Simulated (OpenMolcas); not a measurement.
# F: a chain of runs

Wanted: a series of 9 runs (ROHF/def2-TZVPP, CASSCF(7,4)/def2-TZVPP, CASPT2(7,4)/def2-TZVPP, CASPT2[IPEA 0](7,4)/def2-TZVPP, SC-NEVPT2(7,4)/def2-TZVPP, PC-NEVPT2(7,4)/def2-TZVPP, MC-PDFT[tPBE](7,4)/def2-TZVPP, MC-PDFT[ftPBE](7,4)/def2-TZVPP, and more) of F. 

The results are computed with OpenMolcas 26.06.

### 1 A single-point energy at ROHF/def2-TZVPP (run 1)

Contents of step1.inp:

```
>>> EXPORT MOLCAS_PRINT=2

&GATEWAY
  BASLIB = $CurrDir
  COORD
  1
  bohr
  F      0.00000000     0.00000000     0.00000000
  BASIS = def2-TZVPP
  GROUP = NoSym

&SEWARD

&SCF
  UHF
  SPIN = 2
  PRORBITALS = 0

&RASSCF
  FILEORB = $Project.UnaOrb
  SPIN = 2
  NACTEL = 1 0 0
  INACTIVE = 4
  RAS2 = 1
  OUTORBITALS = Canonical
  ORBLISTING = Nothing
```

The basis set def2-TZVPP is read from a file made from the Basis Set Exchange's data (not shown).

The run is started by

```sh
export MOLCAS_MEM=1860
pymolcas step1.inp > step1.log
```

The log of the run, shortened:

```text
--- Start Module: gateway ---
[...]
--- Stop Module: gateway /rc=_RC_ALL_IS_WELL_ ---
[...]
      Basis functions           31
[...]
--- Start Module: scf ---
[...]
       Convergence after   9 Iterations
[...]
::    Total SCF energy                                -99.4117985004
[...]
      Total spin, S                                     0.5018373829
[...]
--- Stop Module: scf /rc=_RC_ALL_IS_WELL_ ---
[...]
--- Start Module: rasscf ---
[...]
      Number of active orbitals                  1
[...]
      Spin quantum number                      0.5
[...]
      Active orbitals                            1
[...]
      Number of CSFs                             1
[...]
      Number of root(s) required                 1
[...]
      Convergence after  6 iterations
[...]
      printout of CI-coefficients larger than  0.05 for root  1
      energy=     -99.407167
      conf/sym  1     Coeff  Weight
             1  u   1.00000 1.00000
      Natural orbitals and occupation numbers for root  1
      sym 1:   1.000000
      ************************************************************************************************************************
      *                                                    Final results                                                     *
[...]
::    RASSCF root number  1 Total energy:    -99.40716747
[...]
      Total electronic charge=    9.000000
      Total            charge=   -0.000000
[...]
      Dipole Moment (debye):
      Origin of the operator (angstrom)=    0.0000    0.0000    0.0000
                   X=  3.3967E-16               Y= -3.2337E-16               Z=  4.7668E-16           Total=  6.6870E-16
      Quadrupole Moment (debye*angstrom):
[...]
--- Stop Module: rasscf /rc=_RC_ALL_IS_WELL_ ---
[...]
```

Wall time 4.2 s (1 thread of AMD EPYC 7R43 (Zen 3), shared host); peak memory 0.37 GiB.

### 2 The F atom: a single-point energy at CASSCF(7,4)/def2-TZVPP (run 2)

Contents of step2.input:

```
&gateway
  baslib = $CurrDir
  coord
  1
  bohr
  F      0.00000000     0.00000000     0.00000000
  basis = def2-TZVPP
  group = NoSym

&seward

&rasscf
  fileorb = $CurrDir/step1.RasOrb
  spin = 2
  nactel = 7 0 0
  inactive = 1
  ras2 = 4
  orblisting = Nothing
  orbappear = Compact
```

The basis set def2-TZVPP is read from a file made from the Basis Set Exchange's data (not shown).

The run is started by

```sh
export MOLCAS_MEM=1860
pymolcas step2.input > step2.log
```

The log of the run, shortened:

```text
--- Start Module: gateway ---
[...]
--- Stop Module: gateway /rc=_RC_ALL_IS_WELL_ ---
--- Start Module: seward ---
[...]
      Basis functions           31
--- Stop Module: seward /rc=_RC_ALL_IS_WELL_ ---
[...]
--- Start Module: rasscf ---
[...]
      Number of active orbitals                  4
[...]
      Spin quantum number                      0.5
[...]
      Active orbitals                            4
[...]
      Number of CSFs                             4
[...]
      Number of root(s) required                 1
[...]
 ###    WARNING: Problems in orbital optimization.                           ###
 ###############################################################################
  Warning: In symmetry  1, orbital p=   2 has diagonal density matrix element D(p,p) close to two. (2 - D(p,p))=  4.440892E-16
[...]
 ###    WARNING: Problems in orbital optimization.                           ###
 ###############################################################################
  Warning: In symmetry  1, orbital p=   2 has diagonal density matrix element D(p,p) close to two. (2 - D(p,p))= -8.881784E-16
[...]
 ###    WARNING: Problems in orbital optimization.                           ###
 ###############################################################################
  Warning: In symmetry  1, orbital p=   2 has diagonal density matrix element D(p,p) close to two. (2 - D(p,p))=  0.000000E+00
[...]
      Convergence after  4 iterations
[...]
      printout of CI-coefficients larger than  0.05 for root  1
      energy=     -99.407167
      conf/sym  1111     Coeff  Weight
             1  222u   1.00000 1.00000
      Natural orbitals and occupation numbers for root  1
      sym 1:   2.000000   2.000000   2.000000   1.000000
      ************************************************************************************************************************
      *                                                    Final results                                                     *
[...]
::    RASSCF root number  1 Total energy:    -99.40716747
[...]
      Total electronic charge=    9.000000
      Total            charge=   -0.000000
[...]
      Dipole Moment (debye):
      Origin of the operator (angstrom)=    0.0000    0.0000    0.0000
                   X=  3.3967E-16               Y= -3.2337E-16               Z=  4.7668E-16           Total=  6.6870E-16
      Quadrupole Moment (debye*angstrom):
[...]
--- Stop Module: rasscf /rc=_RC_ALL_IS_WELL_ ---
[...]
```

It took 2.7 s on 1 thread of AMD EPYC 7R43 (Zen 3), shared host; peak memory 0.37 GiB.

Runs 3 to 6 aren't shown in full; the table further down has their settings and results.

### 3 The F atom: a single-point energy at MC-PDFT[tPBE](7,4)/def2-TZVPP (run 7)

Contents of step7.inp:

```
* F MC-PDFT

&gateway
  baslib
  $CurrDir
  coord
  1
  bohr
  F      0.00000000     0.00000000     0.00000000
  basis
  def2-TZVPP
  group
  NoSym

&seward

&rasscf
  fileorb
  $CurrDir/step2.RasOrb
  spin
  2
  nactel
  7 0 0
  inactive
  1
  ras2
  4
  orblisting
  Nothing
  orbappear
  Compact

&mcpdft
  ksdft
  T:PBE
```

The basis set def2-TZVPP is read from a file made from the Basis Set Exchange's data (not shown).

Run the same way, it converges to -99.65398 Eh (log not shown).

Run 8 isn't shown in full; the table further down has it.

### 4 The F atom: a single-point energy at MRCI(7,4)/def2-TZVPP (run 9)

Contents of step9.inp:

```
>>> EXPORT MOLCAS_PRINT=2

&gateway
  baslib=$CurrDir
  coord
  1
  bohr
  F      0.00000000     0.00000000     0.00000000
  basis=def2-TZVPP
  group=NoSym

&seward

&rasscf
  fileorb=$CurrDir/step2.RasOrb
  spin=2
  nactel=7 0 0
  inactive=1
  ras2=4
  orblisting=Nothing
  orbappear=Compact

&motra
  lumorb
  frozen=1

&guga
  electrons=7
  spin=2
  inactive=0
  active=4
  ciall=1

&mrci
  sdci
```

The basis set def2-TZVPP is read from a file made from the Basis Set Exchange's data (not shown).

The run is started by

```sh
export MOLCAS_MEM=1860
pymolcas step9.inp > step9.log
```

The log of the run, shortened:

```text
--- Start Module: gateway ---
[...]
--- Stop Module: gateway /rc=_RC_ALL_IS_WELL_ ---
[...]
      Basis functions           31
[...]
      Number of active orbitals                  4
[...]
      Spin quantum number                      0.5
[...]
      Active orbitals                            4
[...]
      Number of CSFs                             4
[...]
      Number of root(s) required                 1
[...]
 ###    WARNING: Problems in orbital optimization.                           ###
 ###############################################################################
  Warning: In symmetry  1, orbital p=   2 has diagonal density matrix element D(p,p) close to two. (2 - D(p,p))=  4.440892E-16
[...]
      Convergence after  4 iterations
[...]
      printout of CI-coefficients larger than  0.05 for root  1
      energy=     -99.407167
      conf/sym  1111     Coeff  Weight
             1  222u   1.00000 1.00000
      Natural orbitals and occupation numbers for root  1
      sym 1:   2.000000   2.000000   2.000000   1.000000
      ************************************************************************************************************************
      *                                                    Final results                                                     *
[...]
::    RASSCF root number  1 Total energy:    -99.40716747
[...]
      Dipole Moment (debye):
      Origin of the operator (angstrom)=    0.0000    0.0000    0.0000
                   X=  3.3967E-16               Y= -3.2337E-16               Z=  4.7668E-16           Total=  6.6870E-16
      Quadrupole Moment (debye*angstrom):
[...]
      *** WARNING: Default frozen orbitals is overwritten by user input.
      *** Default values:   1
[...]
--- Start Module: guga ---
[...]
--- Stop Module: guga /rc=_RC_ALL_IS_WELL_ ---
--- Start Module: mrci ---
[...]
       (But an ACPF correction will be computed)
       USE THE DEFAULT ACPF G-VALUE GFAC=  0.28571428571428570
[...]
                      CI ENERGY:   -99.61720432
[...]
                ACPF CORRECTION:    -0.00534869
[...]
      Total electronic charge=    9.000000
      Total            charge=    0.000000
[...]
     ACPF CORRECTION:     -0.00534869
[...]
  CI State   1     Total energy:    -99.61720432     QDav:     -0.00756522     QACPF:     -0.00534869
[...]
--- Stop Module: mrci /rc=_RC_ALL_IS_WELL_ ---
[...]
```

Run time: 3.6 s. Hardware: 1 thread of AMD EPYC 7R43 (Zen 3), shared host; peak memory 0.37 GiB.

### 5 The series

| run | level | active rule | inactive | energy (Eh) | dipole moment (D) of the reference | wall time |
| --- | --- | --- | --- | --- | --- | --- |
| 1 | ROHF/def2-TZVPP | – | – | -99.407167 | 0.00 | 4.2 s |
| 2 | CASSCF(7,4)/def2-TZVPP | full valence | 1 | -99.407167 | 0.00 | 2.7 s |
| 3 | CASPT2(7,4)/def2-TZVPP | full valence | 1 | -99.612812 | 0.00 | 3.3 s |
| 4 | CASPT2[IPEA 0](7,4)/def2-TZVPP | full valence | 1 | -99.615223 | 0.00 | 3.3 s |
| 5 | SC-NEVPT2(7,4)/def2-TZVPP | full valence | 1 | -99.589716 | 0.00 | 3.3 s |
| 6 | PC-NEVPT2(7,4)/def2-TZVPP | full valence | 1 | -99.590086 | 0.00 | 3.3 s |
| 7 | MC-PDFT[tPBE](7,4)/def2-TZVPP | full valence | 1 | -99.653978 | 0.00 | 3.6 s |
| 8 | MC-PDFT[ftPBE](7,4)/def2-TZVPP | full valence | 1 | -99.684855 | 0.00 | 3.6 s |
| 9 | MRCI(7,4)/def2-TZVPP | full valence | 1 | -99.617204 | 0.00 | 3.6 s |

### 6 What came out

```
                                     quantity         value
                  F atom, run 9: total energy  -99.61720 Eh
F atom, run 9: dipole moment (CASSCF density)        0.00 D
```

In words: Below the ROHF energy at the same shape and in the same basis (def2-TZVPP): CASSCF(7,4) +0.0 mEh; CASPT2(7,4) -205.6 mEh; CASPT2[IPEA 0](7,4) -208.1 mEh; SC-NEVPT2(7,4) -182.5 mEh; PC-NEVPT2(7,4) -182.9 mEh; MRCI(7,4) -210.0 mEh. Active-space methods hold only the correlation inside their space unless a perturbation or CI step follows. All runs together took 31 s, the longest 4.2 s.
